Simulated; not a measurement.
# C3N: one candidate of a structure search

The task: take a trial cell of C3N to zero force and stress.

Computed with an electronic-structure code (DFT PBE, scalar-relativistic, plane waves, PAW, unless a step's input says otherwise).

### Step 1. The system as given

Symmetry: P4/mmm, No. 123, tetragonal system. Conventional cell: a = 3.591 Å, b = 3.591 Å, c = 3.554 Å, α = 90.00°, β = 90.00°, γ = 90.00°. C (site symmetry mmm) has 8 C at 2.53 to 2.54 Å and 4 N at 2.53 Å in its first shell of neighbours. Around C (site symmetry 4/mmm) lie 8 C at 2.53 Å and 4 N at 2.54 Å. N (site symmetry 4/mmm) has 12 C at 2.53 to 2.54 Å in its first shell of neighbours.

As a file:

```
CELL_PARAMETERS angstrom
3.59093 0.00000 0.00000
0.00000 3.59093 0.00000
0.00000 0.00000 3.55402
ATOMIC_POSITIONS crystal
C 0.00000 0.50000 0.50000
C 0.50000 0.00000 0.50000
C 0.50000 0.50000 0.00000
N 0.00000 0.00000 0.00000
```

Recipe of the guess: species swapped into a database cell of Cu3Pd (P4/mmm, No. 123), with C on the Cu sites and N on the Pd sites. The dimensions are guesses.

### Step 2. Probe: one point on a coarse mesh

Input file input.yaml:

```yaml
crystal:
  lattice:
    - [3.59093001, 0.0, 0.0]
    - [0.0, 3.59093001, 0.0]
    - [0.0, 0.0, 3.55402016]
  atoms:
    - { symbol: C, position: [0.0, 0.5, 0.5] }
    - { symbol: C, position: [0.5, 0.0, 0.5] }
    - { symbol: C, position: [0.5, 0.5, 0.0] }
    - { symbol: "N", position: [0.0, 0.0, 0.0] }
basis:
  ecutwfc: 420
kpoints:
  mp_grid: { grid: [6, 6, 6] }
hamiltonian:
  xc: pbe
scf:
  occupations: { method: gaussian, width: 0.1 }
  lower_state_search: "off"
output:
  forces: true
  stress: true
  eigenvalues: true
```

Started as:

```console
> dft run input.yaml --threads 1 --pin off --max-ram 2560MiB --backend cpu --events-out ev --progress --plain --runs-dir out
```

Log, shortened:

```text
[...]
SCF converged after 6 iterations
Free energy (F): -1116.736469 eV
[...]
E sigma→0 (E₀):  -1116.725022 eV
Entropy (-TS):   -0.022894 eV (-5.724 meV/atom)
Fermi energy:    3.933366 eV
[...]
--- Forces (eV/Å), atoms counted from 1 ---
  atom   1  C      0.00000000    -0.00000000     0.00000000
  atom   2  C     -0.00000000    -0.00000000     0.00000000
  atom   3  C      0.00000000    -0.00000000     0.00000000
  atom   4  N     -0.00000000    -0.00000000     0.00000000
[...]
--- Stress (GPa, compression-positive) ---
      -28.093106       0.000000       0.000000
        0.000000     -28.093106       0.000000
        0.000000       0.000000     -28.906065
  P = ⅓ Tr σ = -28.3641 GPa (-283.641 kbar)
--- Band table (eV; the first three rows and the last of 40) ---
  k-point 0: bands = ["-10.7590", "-5.6420", "-2.3710", "-2.2662", "0.0830", "0.0830", "0.1737", "4.7820", "4.7820", "4.7853", "5.7701", "5.7777", "5.7777"]
[...]
```

It took 1.4 s on 1 thread of Arm Neoverse V1, shared host; peak memory 0.28 GiB.

Read-out: pressure -28.4 GPa, largest force 0.00 eV/Å, gap on this mesh none (metal). A guess like this is first relaxed loosely on the coarse mesh.

### Step 3. Spin check on a coarse mesh

Input file input.yaml:

```yaml
crystal:
  lattice:
    - [3.59093001, 0.0, 0.0]
    - [0.0, 3.59093001, 0.0]
    - [0.0, 0.0, 3.55402016]
  atoms:
    - { symbol: C, position: [0.0, 0.5, 0.5], spin: 1.0 }
    - { symbol: C, position: [0.5, 0.0, 0.5], spin: 1.0 }
    - { symbol: C, position: [0.5, 0.5, 0.0], spin: 1.0 }
    - { symbol: "N", position: [0.0, 0.0, 0.0], spin: 1.0 }
basis:
  ecutwfc: 420
kpoints:
  mp_grid: { grid: [6, 6, 6] }
hamiltonian:
  xc: pbe
scf:
  occupations: { method: gaussian, width: 0.1 }
  lower_state_search: "off"
output:
  forces: true
  stress: true
  eigenvalues: true
  populations: true
magnetization:
  spin_polarized: true
```

Started as:

```console
> dft run input.yaml --threads 1 --pin off --max-ram 2560MiB --backend cpu --events-out ev --progress --plain --runs-dir out
```

Log, shortened:

```text
[...]
SCF converged after 30 iterations
Magnetization: 0.0000 μB (8.5000 up, 8.5000 down)
Absolute magnetization: 0.0000 μB (∫|ρ↑−ρ↓|, with the PAW one-centre terms)
Spin contamination: 0.0000 ħ² per cell (⟨S²⟩ above its minimum at these occupations)
[...]
--- Band table (eV; the first three rows and the last of 80) ---
  k-point 0 ↑: bands = ["-10.7590", "-5.6420", "-2.3710", "-2.2662", "0.0830", "0.0830", "0.1737", "4.7820", "4.7820", "4.7853", "5.7700", "5.7777", "5.7777", "8.4489", "8.4489"]
[...]
--- Löwdin populations: 4 sites ---
  site symbol       q [e]    m [muB]
     0      C      3.9357     0.0000
     1      C      3.9357     0.0000
     2      C      3.9359     0.0000
     3      N      5.1523     0.0000
  spilling = 0.002373 (of n_electrons = 17.000000)
```

Run time: 11 s. Hardware: 1 thread of Arm Neoverse V1, shared host; peak memory 0.3 GiB.

By site:

| atom | Löwdin electrons |
| --- | --- |
| C1 | 3.94 |
| C2 | 3.94 |
| C3 | 3.94 |
| N4 | 5.15 |

The same cell is solved with trial moments on C and N. The largest site moment that stays is 0.00 μB and the cell's total 0.00 μB. The workflow keeps spin only above 0.25 μB on a site, so the next run goes without spin.

(Continued in part 2 of 3.)
